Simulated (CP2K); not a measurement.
# BLYP-D3(BJ)/DZVP-MOLOPT-SR-GTH (core potential) run of CHClFGeN (SMILES N#[C][GeH]([F])[Cl])

What is the vertical singlet–triplet gap of CHClFGeN at BLYP-D3(BJ)/DZVP-MOLOPT-SR-GTH (core potential)? 

The results are computed with CP2K 2026.2.

5 further runs of the same task are left out: 4 that didn't finish, 1 set aside as unsound or not needed. Runs told in other sessions of the task aren't counted.

## (1) The system as given

The species is CHClFGeN (6 atoms), meant as a singlet with charge 0. SMILES: `N#[C][GeH]([F])[Cl]`. The coordinates come from a PBE0-D4/def2-TZVP relaxation.

Bond lengths: N1–C2 1.151 Å, C2–Ge3 1.913 Å, Ge3–F4 1.718 Å, Ge3–Cl5 2.113 Å, Ge3–H6 1.520 Å. Angles: N1–C2–Ge3 178.0°, C2–Ge3–F4 105.5°, C2–Ge3–Cl5 108.2°, F4–Ge3–Cl5 107.8°, C2–Ge3–H6 113.0°, F4–Ge3–H6 109.5°, Cl5–Ge3–H6 112.5°.

## (2) The energy at BLYP-D3(BJ)/DZVP-MOLOPT-SR-GTH (core potential)

gas.inp reads:

```
&GLOBAL
  PROJECT_NAME gas
  RUN_TYPE ENERGY
  PRINT_LEVEL MEDIUM
&END GLOBAL

&FORCE_EVAL
  METHOD QUICKSTEP
  &DFT
    BASIS_SET_FILE_NAME BASIS_MOLOPT
    POTENTIAL_FILE_NAME GTH_POTENTIALS
    CHARGE 0
    MULTIPLICITY 1
    &QS
      METHOD GPW
      EPS_DEFAULT 1.0E-10
    &END QS
    &MGRID
      CUTOFF 400
      REL_CUTOFF 50
      NGRIDS 4
    &END MGRID
    ! isolated system
    &POISSON
      PERIODIC NONE
      POISSON_SOLVER MULTIPOLE
    &END POISSON
    &SCF
      SCF_GUESS ATOMIC
      EPS_SCF 1.0E-06
      MAX_SCF 150
      ADDED_MOS 5
      &DIAGONALIZATION
        ALGORITHM STANDARD
      &END DIAGONALIZATION
      &MIXING
        METHOD PULAY_MIXING
        ALPHA 0.3
        NBUFFER 4
      &END MIXING
    &END SCF
    ! functional
    &XC
      &XC_FUNCTIONAL BLYP
      &END XC_FUNCTIONAL
      &VDW_POTENTIAL
        POTENTIAL_TYPE PAIR_POTENTIAL
        &PAIR_POTENTIAL
          TYPE DFTD3(BJ)
          PARAMETER_FILE_NAME dftd3.dat
          REFERENCE_FUNCTIONAL BLYP
          R_CUTOFF 15
        &END PAIR_POTENTIAL
      &END VDW_POTENTIAL
    &END XC
    ! extra output
    &PRINT
      &MOMENTS
        PERIODIC F
        REFERENCE COM
        MAX_MOMENT 1
      &END MOMENTS
      &MO ON
        ENERGIES T
        OCCUPATION_NUMBERS T
        NDIGITS 6
        &EACH
          QS_SCF 0
        &END EACH
        ADD_LAST NUMERIC
      &END MO
      &HIRSHFELD OFF
      &END HIRSHFELD
    &END PRINT
  &END DFT
  &SUBSYS
    &CELL
      ABC [angstrom] 9.9 11 9.9
      PERIODIC NONE
    &END CELL
    &COORD
      UNIT bohr
      N     -1.9594570    -4.3595982     0.0580146
      C     -1.0280110    -2.3948499     0.0757780
      Ge     0.4480541     0.9031001     0.2035235
      F      3.5829207     0.4796125    -0.5226982
      Cl    -1.1859921     3.1144576    -2.6907810
      H      0.2216649     2.1361464     2.7888578
    &END COORD
    &TOPOLOGY
      &CENTER_COORDINATES
      &END CENTER_COORDINATES
    &END TOPOLOGY
    &KIND N
      BASIS_SET DZVP-MOLOPT-SR-GTH-q5
      POTENTIAL GTH-BLYP-q5
    &END KIND
    &KIND C
      BASIS_SET DZVP-MOLOPT-SR-GTH-q4
      POTENTIAL GTH-BLYP-q4
    &END KIND
    &KIND Ge
      BASIS_SET DZVP-MOLOPT-SR-GTH-q4
      POTENTIAL GTH-BLYP-q4
    &END KIND
    &KIND F
      BASIS_SET DZVP-MOLOPT-SR-GTH-q7
      POTENTIAL GTH-BLYP-q7
    &END KIND
    &KIND Cl
      BASIS_SET DZVP-MOLOPT-SR-GTH-q7
      POTENTIAL GTH-BLYP-q7
    &END KIND
    &KIND H
      BASIS_SET DZVP-MOLOPT-SR-GTH-q1
      POTENTIAL GTH-BLYP-q1
    &END KIND
  &END SUBSYS
&END FORCE_EVAL
```

Command:

```sh
$ OMP_NUM_THREADS=1 cp2k.psmp -i gas.inp -o gas.out
```

The program printed:

```text
CP2K| version string:                                       CP2K version 2026.2
[...]
 GLOBAL| Method name                                                        CP2K
[...]
 GLOBAL| Run type                                                         ENERGY
[...]
 DFT| Spin restricted Kohn-Sham (RKS) calculation                            RKS
 DFT| Multiplicity                                                             1
[...]
 DFT| Charge                                                                   0
[...]
 FUNCTIONAL| BECKE88:
 FUNCTIONAL| LYP:
[...]
 QS| Method:                                                                 GPW
[...]
 QS| Density cutoff [a.u.]:                                                200.0
[...]
 QS| Relative density cutoff [a.u.]:                                        25.0
[...]
                             - Atoms:                                          6
[...]
                             - Spherical basis functions:                     70
[...]
 Number of electrons:                                                         28
[...]
     1 NoMix/Diag. 0.30E+00    0.8     1.05457970       -58.8390603186 -5.88E+01
[...]
    43 Pulay/Diag. 0.30E+00    1.0     0.00000049       -59.2920795532 -9.15E-06
  *** SCF run converged in    43 steps ***
[...]
  Overlap energy of the core charge distribution:               0.00000858020996
  Self energy of the core charge distribution:               -146.40508426519733
  Core Hamiltonian energy:                                     39.70544573319973
  Hartree energy:                                              60.60401520896391
  Exchange-correlation energy:                                -13.18480116851551
  Dispersion energy:                                           -0.01166364184061
  Total energy:                                               -59.29207955317985
[...]
                     Mulliken Population Analysis
 #  Atom  Element  Kind  Atomic population                           Net charge
       1     N        1          5.470864                             -0.470864
       2     C        2          3.785446                              0.214554
       3     Ge       3          3.154053                              0.845947
       4     F        4          7.426263                             -0.426263
       5     Cl       5          7.233627                             -0.233627
       6     H        6          0.929746                              0.070254
 # Total charge                             28.000000                 -0.000000
[...]
  Dipole moment [Debye]
    X= -0.1315974E+00 Y=  0.2663819E+01 Z=  0.1635411E+01  Total=      3.1285492
 ENERGY| Total FORCE_EVAL ( QS ) energy [hartree]            -59.292079553179853
[...]
```

Run time: 42 s. Hardware: 1 thread of Arm Neoverse V2, shared host; peak memory 1.1 GiB.

## (3) The triplet, same level

mol.inp reads:

```
&GLOBAL
  PROJECT_NAME mol
  RUN_TYPE ENERGY
  PRINT_LEVEL MEDIUM
&END

&FORCE_EVAL
  METHOD QUICKSTEP
  &DFT
    BASIS_SET_FILE_NAME BASIS_MOLOPT
    POTENTIAL_FILE_NAME GTH_POTENTIALS
    CHARGE 0
    MULTIPLICITY 3
    UKS T
    ! Quickstep
    &QS
      METHOD GPW
      EPS_DEFAULT 1.0E-10
    &END
    ! plane-wave cutoff in Ry
    &MGRID
      CUTOFF 400
      REL_CUTOFF 50
      NGRIDS 4
    &END
    &POISSON
      PERIODIC NONE
      POISSON_SOLVER MULTIPOLE
    &END
    ! self-consistent field
    &SCF
      SCF_GUESS ATOMIC
      EPS_SCF 1.0E-05
      MAX_SCF 40
      &OT ON
        MINIMIZER CG
        PRECONDITIONER FULL_ALL
      &END
      &OUTER_SCF
        EPS_SCF 1.0E-05
        MAX_SCF 5
      &END
    &END
    ! exchange and correlation
    &XC
      &XC_FUNCTIONAL BLYP
      &END
      &VDW_POTENTIAL
        POTENTIAL_TYPE PAIR_POTENTIAL
        &PAIR_POTENTIAL
          TYPE DFTD3(BJ)
          PARAMETER_FILE_NAME dftd3.dat
          REFERENCE_FUNCTIONAL BLYP
          R_CUTOFF 15
        &END
      &END
    &END
    &PRINT
      &MOMENTS
        PERIODIC F
        REFERENCE COM
        MAX_MOMENT 1
      &END
      &MO_CUBES
        NLUMO 2
        NHOMO -1
        WRITE_CUBE F
      &END
      &HIRSHFELD OFF
      &END
    &END
  &END
  ! structure
  &SUBSYS
    &CELL
      ABC [angstrom] 9.9 11 9.9
      PERIODIC NONE
    &END
    &COORD
      SCALED T
      N    0.35187374   0.32022273   0.50047980
      C    0.40166162   0.41474091   0.50142929
      Ge   0.48056061   0.57339545   0.50825758
      F    0.64812626   0.55302273   0.46943939
      Cl   0.39321717   0.67977727   0.35355051
      H    0.46845960   0.63271364   0.64644949
    &END
    &KIND N
      BASIS_SET DZVP-MOLOPT-SR-GTH-q5
      POTENTIAL GTH-BLYP-q5
    &END
    &KIND C
      BASIS_SET DZVP-MOLOPT-SR-GTH-q4
      POTENTIAL GTH-BLYP-q4
    &END
    &KIND Ge
      BASIS_SET DZVP-MOLOPT-SR-GTH-q4
      POTENTIAL GTH-BLYP-q4
    &END
    &KIND F
      BASIS_SET DZVP-MOLOPT-SR-GTH-q7
      POTENTIAL GTH-BLYP-q7
    &END
    &KIND Cl
      BASIS_SET DZVP-MOLOPT-SR-GTH-q7
      POTENTIAL GTH-BLYP-q7
    &END
    &KIND H
      BASIS_SET DZVP-MOLOPT-SR-GTH-q1
      POTENTIAL GTH-BLYP-q1
    &END
  &END
&END
```

Command:

```sh
$ OMP_NUM_THREADS=1 cp2k.psmp -i mol.inp > mol.out 2>&1
```

The program printed, shortened:

```text
CP2K| version string:                                       CP2K version 2026.2
[...]
 GLOBAL| Method name                                                        CP2K
[...]
 GLOBAL| Run type                                                         ENERGY
[...]
 DFT| Spin unrestricted (spin-polarized) Kohn-Sham calculation               UKS
 DFT| Multiplicity                                                             3
[...]
 DFT| Charge                                                                   0
[...]
 FUNCTIONAL| BECKE88:
 FUNCTIONAL| LYP:
[...]
 QS| Method:                                                                 GPW
[...]
 QS| Density cutoff [a.u.]:                                                200.0
[...]
 QS| Relative density cutoff [a.u.]:                                        25.0
[...]
                             - Atoms:                                          6
[...]
                             - Spherical basis functions:                     70
[...]
 Number of electrons:                                                         15
[...]
     1 OT CG       0.15E+00    1.6     0.09238502       -57.1401835351 -5.71E+01
[...]
    29 OT CG       0.41E+00    1.7     0.00000797       -59.0759938855 -4.72E-08
  *** SCF run converged in    29 steps ***
[...]
  Overlap energy of the core charge distribution:               0.00000858021553
  Self energy of the core charge distribution:               -146.40508426519733
  Core Hamiltonian energy:                                     40.01905478440431
  Hartree energy:                                              60.53513901697912
  Exchange-correlation energy:                                -13.21344835993804
  Dispersion energy:                                           -0.01166364193738
  Total energy:                                               -59.07599388547376
[...]
                     Mulliken Population Analysis
 #  Atom  Element  Kind  Atomic population (alpha,beta) Net charge  Spin moment
       1     N        1         3.084354     2.304523    -0.388877     0.779831
       2     C        2         2.280102     1.505906     0.213993     0.774196
       3     Ge       3         1.774777     1.536675     0.688548     0.238101
[...]
  Dipole moment [Debye]
    X= -0.8049789E+00 Y=  0.2092521E+01 Z=  0.1036382E+01  Total=      2.4699643
[...]
 HOMO - LUMO gap [eV] :    0.317062
 ENERGY| Total FORCE_EVAL ( QS ) energy [hartree]            -59.075993885473764
[...]
```

It took 3.1 min on 1 thread of Arm Neoverse V2, shared host; peak memory 1.1 GiB.

## (4) What came out

Level: BLYP-D3(BJ)/DZVP-MOLOPT-SR-GTH (core potential).

```
                                        quantity          value
                           singlet: total energy   -59.29208 Eh
                          singlet: dipole moment         3.13 D
                            singlet: HOMO energy       -8.25 eV
                            singlet: LUMO energy       -2.09 eV
                          singlet: HOMO–LUMO gap        6.16 eV
                      singlet: dispersion energy  -30.62 kJ/mol
                           triplet: total energy   -59.07599 Eh
                          triplet: dipole moment         2.47 D
     triplet: HOMO energy (highest over α and β)       -2.99 eV
                      triplet: dispersion energy  -30.62 kJ/mol
                                   triplet: ⟨S²⟩          2.005
vertical energy of the triplet above the singlet       5.880 eV
```

What this shows: At this shape the triplet lies 5.88 eV (567 kJ/mol) above the singlet.
